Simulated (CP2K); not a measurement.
# BSi2NH8S (SMILES B[SiH](N)S[SiH3]): GFN0-xTB

What is the vertical singlet–triplet gap of BSi2NH8S at GFN0-xTB? 

The results are computed with CP2K 2026.2.

3 further runs of the same task are left out: 2 that didn't finish, 1 set aside as unsound or not needed.

## Step 1: Starting point

BSi2NH8S: 13 atoms, total charge 0, spin state singlet. SMILES: `B[SiH](N)S[SiH3]`. Geometry: a rough force-field guess. This is one conformer, not always the lowest.

Bond lengths: B1–Si2 1.881 Å, Si2–N3 1.760 Å, Si2–S4 2.138 Å, S4–Si5 2.144 Å, B1–H6 1.215 Å, B1–H7 1.217 Å, Si2–H8 1.438 Å, N3–H9 1.106 Å, N3–H10 1.059 Å, Si5–H11 1.436 Å, Si5–H12 1.482 Å, Si5–H13 1.421 Å. Some angles: B1–Si2–N3 108.0°, B1–Si2–S4 110.4°, N3–Si2–S4 107.7°, Si2–S4–Si5 94.5°, B1–Si2–H8 109.3°, N3–Si2–H8 108.8°, S4–Si2–H8 112.5°, Si2–B1–H6 123.0°, Si2–B1–H7 121.8°, Si2–N3–H9 108.2°.

## Step 2: Energy and gradient at GFN0-xTB

File mol.inp:

```
&GLOBAL
  PROJECT mol
  RUN_TYPE ENERGY_FORCE
  PRINT_LEVEL MEDIUM
&END GLOBAL

&FORCE_EVAL
  METHOD QUICKSTEP
  &DFT
    CHARGE 0
    MULTIPLICITY 1
    ! Quickstep
    &QS
      METHOD XTB
      EPS_DEFAULT 1.0E-10
      &XTB
        GFN_TYPE 0
        CHECK_ATOMIC_CHARGES F
      &END XTB
    &END QS
    &POISSON
      PERIODIC NONE
      POISSON_SOLVER ANALYTIC
    &END POISSON
    &SCF
      SCF_GUESS ATOMIC
      EPS_SCF 1.0E-07
      MAX_SCF 150
      ADDED_MOS 2
      &DIAGONALIZATION
        ALGORITHM STANDARD
      &END DIAGONALIZATION
      &MIXING
        METHOD DIRECT_P_MIXING
        ALPHA 0.4
      &END MIXING
    &END SCF
    &PRINT
      &MOMENTS
        PERIODIC F
        REFERENCE COM
        MAX_MOMENT 1
      &END MOMENTS
      &MO ON
        ENERGIES T
        OCCUPATION_NUMBERS T
        NDIGITS 6
        &EACH
          QS_SCF 0
        &END EACH
        ADD_LAST NUMERIC
      &END MO
      &HIRSHFELD OFF
      &END HIRSHFELD
    &END PRINT
  &END DFT
  ! atoms, cell and kinds
  &SUBSYS
    &CELL
      ABC [angstrom] 13.9 16.1 14.1
      PERIODIC NONE
    &END CELL
    &COORD
      B      5.896550    10.142300     8.047100
      Si     6.721650     8.473400     7.781700
      N      8.446050     8.665500     8.075300
      S      6.475150     7.835800     5.755600
      Si     7.000450     5.795900     6.157400
      H      5.002550    10.317600     8.850500
      H      6.186250    11.114900     7.375200
      H      6.192750     7.525900     8.725400
      H      8.581750     9.032600     9.109700
      H      8.897450     7.708200     8.097300
      H      6.793550     4.985100     4.990300
      H      6.197950     5.261300     7.282200
      H      8.370250     5.791200     6.535100
    &END COORD
  &END SUBSYS
  ! extra output
  &PRINT
    &FORCES ON
    &END FORCES
  &END PRINT
&END FORCE_EVAL
```

Command:

```sh
$ OMP_NUM_THREADS=1 cp2k.psmp mol.inp > mol.out
```

Log:

```text
CP2K| version string:                                       CP2K version 2026.2
[...]
 GLOBAL| Method name                                                        CP2K
[...]
 GLOBAL| Run type                                                   ENERGY_FORCE
[...]
                             - Atoms:                                         13
[...]
                             - Spherical basis functions:                     51
[...]
 Number of electrons:                                                         30
[...]
 TB_DIPOLE| Moment [Debye]         -0.63698066      -0.53468436       2.45540494
 TB_DIPOLE| Derivative [a.u.]       0.00000000       0.00000000       0.00000000
[...]
 ENERGY| Total FORCE_EVAL ( QS ) energy [hartree]            -15.625322926181711
 FORCES| Atomic forces [hartree/bohr]
 FORCES|   Atom     x               y               z               |f|
 FORCES|      1 -1.11721238E-02  2.88084878E-02  2.47852122E-03   3.09981997E-02
 FORCES|      2  8.91177706E-04 -1.38678174E-02 -7.04765647E-03   1.55813998E-02
 FORCES|      3  1.42991174E-02 -7.61863222E-03  5.15090750E-02   5.39971585E-02
 FORCES|      4  1.02402678E-03 -1.39771318E-02  6.68319325E-03   1.55265552E-02
 FORCES|      5 -1.48175693E-02  1.42819565E-02  3.86728413E-03   2.09401654E-02
 FORCES|      6  6.89890120E-03 -1.83897105E-03 -5.84963377E-03   9.23010659E-03
 FORCES|      7 -1.75829224E-03 -6.83347954E-03  4.32262376E-03   8.27484806E-03
 FORCES|      8  3.30022158E-03 -2.88011702E-03 -1.93557100E-03   4.78883823E-03
 FORCES|      9 -3.55158214E-03 -1.32631180E-02 -4.25441740E-02   4.47049301E-02
 FORCES|     10 -8.72899962E-03  2.16405883E-02 -4.22157736E-03   2.37135449E-02
 FORCES|     11 -1.35958793E-03 -2.23619945E-03 -4.37016136E-03   5.09385686E-03
 FORCES|     12  3.31009839E-03  8.62402798E-04 -5.97918546E-03   6.88847942E-03
 FORCES|     13  1.16646119E-02 -3.07796898E-03  3.08726204E-03   1.24526403E-02
[...]
```

Wall time 0.2 s (1 thread of Arm Neoverse V2, shared host).

## Step 3: The triplet at the same level

File job.inp:

```
&GLOBAL
    PROJECT job
    RUN_TYPE ENERGY_FORCE
    PRINT_LEVEL MEDIUM
&END GLOBAL

&FORCE_EVAL
    METHOD QS
    &DFT
        MULTIPLICITY 3
        UKS T
        &QS
            METHOD XTB
            EPS_DEFAULT 1.0E-10
            &XTB
                GFN_TYPE 0
                CHECK_ATOMIC_CHARGES F
            &END XTB
        &END QS
        &POISSON
            PERIODIC NONE
            POISSON_SOLVER ANALYTIC
        &END POISSON
        &SCF
            SCF_GUESS ATOMIC
            EPS_SCF 1.0E-07
            MAX_SCF 150
            ADDED_MOS 2
            &DIAGONALIZATION
                ALGORITHM STANDARD
            &END DIAGONALIZATION
            &MIXING
                METHOD DIRECT_P_MIXING
                ALPHA 0.4
            &END MIXING
        &END SCF
        ! extra output
        &PRINT
            &MOMENTS
                PERIODIC F
                REFERENCE COM
                MAX_MOMENT 1
            &END MOMENTS
            &MO ON
                ENERGIES T
                OCCUPATION_NUMBERS T
                NDIGITS 6
                &EACH
                    QS_SCF 0
                &END EACH
                ADD_LAST NUMERIC
            &END MO
            &HIRSHFELD OFF
            &END HIRSHFELD
        &END PRINT
    &END DFT
    &SUBSYS
        ! box in angstrom
        &CELL
            ABC 13.9 16.1 14.1
            PERIODIC NONE
        &END CELL
        &COORD
            B      5.896550    10.142300     8.047100
            Si     6.721650     8.473400     7.781700
            N      8.446050     8.665500     8.075300
            S      6.475150     7.835800     5.755600
            Si     7.000450     5.795900     6.157400
            H      5.002550    10.317600     8.850500
            H      6.186250    11.114900     7.375200
            H      6.192750     7.525900     8.725400
            H      8.581750     9.032600     9.109700
            H      8.897450     7.708200     8.097300
            H      6.793550     4.985100     4.990300
            H      6.197950     5.261300     7.282200
            H      8.370250     5.791200     6.535100
        &END COORD
    &END SUBSYS
    ! extra output
    &PRINT
        &FORCES ON
        &END FORCES
    &END PRINT
&END FORCE_EVAL
```

Command:

```sh
$ OMP_NUM_THREADS=1 cp2k.psmp -i job.inp > job.out 2>&1
```

Log:

```text
CP2K| version string:                                       CP2K version 2026.2
[...]
 GLOBAL| Method name                                                        CP2K
[...]
 GLOBAL| Run type                                                   ENERGY_FORCE
[...]
                             - Atoms:                                         13
[...]
                             - Spherical basis functions:                     51
[...]
 Number of electrons:                                                         16
[...]
 TB_DIPOLE| Moment [Debye]          0.14694797      -2.81459574       1.92226145
 TB_DIPOLE| Derivative [a.u.]       0.00000000       0.00000000       0.00000000
[...]
 ENERGY| Total FORCE_EVAL ( QS ) energy [hartree]            -15.522344148041070
 FORCES| Atomic forces [hartree/bohr]
 FORCES|   Atom     x               y               z               |f|
 FORCES|      1 -2.02468811E-02  4.36877996E-02  8.18281933E-03   4.88417707E-02
 FORCES|      2 -4.79274656E-03 -2.00335302E-02 -3.16325554E-03   2.08403200E-02
 FORCES|      3  2.46282603E-02 -7.69814543E-03  5.01359832E-02   5.63864297E-02
 FORCES|      4  2.29460420E-03 -1.48241043E-02  1.09800771E-04   1.50010444E-02
 FORCES|      5 -1.44275977E-02  1.48725496E-02  3.42371523E-03   2.10016698E-02
 FORCES|      6  1.00435091E-02 -1.04475757E-02 -7.33855667E-03   1.62443321E-02
 FORCES|      7  2.75024135E-03 -1.49609637E-02  3.17022667E-03   1.55384876E-02
 FORCES|      8 -2.33086976E-04  4.24114022E-03 -2.59207138E-04   4.25544219E-03
 FORCES|      9 -4.55251412E-03 -1.27775732E-02 -4.24398082E-02   4.45547874E-02
 FORCES|     10 -8.67338893E-03  2.25295547E-02 -4.96130144E-03   2.46459535E-02
 FORCES|     11 -1.67495076E-03 -2.39080411E-03 -4.36959719E-03   5.25497706E-03
 FORCES|     12  3.10568932E-03  5.44165197E-04 -5.60188358E-03   6.42825961E-03
 FORCES|     13  1.17788620E-02 -2.74251271E-03  3.11106451E-03   1.24876614E-02
[...]
```

Run time: 0.22 s. Hardware: 1 thread of Arm Neoverse V2, shared host.

## Step 4: Outcome

Level: GFN0-xTB.

```
                                          quantity          value
                             singlet: total energy   -15.62532 Eh
singlet: dipole moment (from atomic charges alone)         2.59 D
                              singlet: HOMO energy      -10.63 eV
                              singlet: LUMO energy       -7.83 eV
                            singlet: HOMO–LUMO gap        2.80 eV
                        singlet: dispersion energy  -13.32 kJ/mol
                 singlet: largest force on an atom     2.777 eV/Å
                             triplet: total energy   -15.52234 Eh
triplet: dipole moment (from atomic charges alone)         3.41 D
       triplet: HOMO energy (highest over α and β)       -7.83 eV
                        triplet: dispersion energy  -13.32 kJ/mol
                 triplet: largest force on an atom     2.900 eV/Å
  vertical energy of the triplet above the singlet       2.802 eV
```

**Reading.** The method runs without spin polarisation, so open shells lack the exchange term that lowers high spin: such gaps come out too high and can have the wrong sign. The largest force (singlet) is 2.78 eV/Å: the shape isn't a stationary point for this species at this level. At this shape the triplet lies 2.80 eV (270 kJ/mol) above the singlet. The dipole (singlet) comes from point charges on the atoms alone, without atomic dipoles, so it is partial. The dipole (triplet) comes from point charges on the atoms alone, without atomic dipoles, so it is partial.
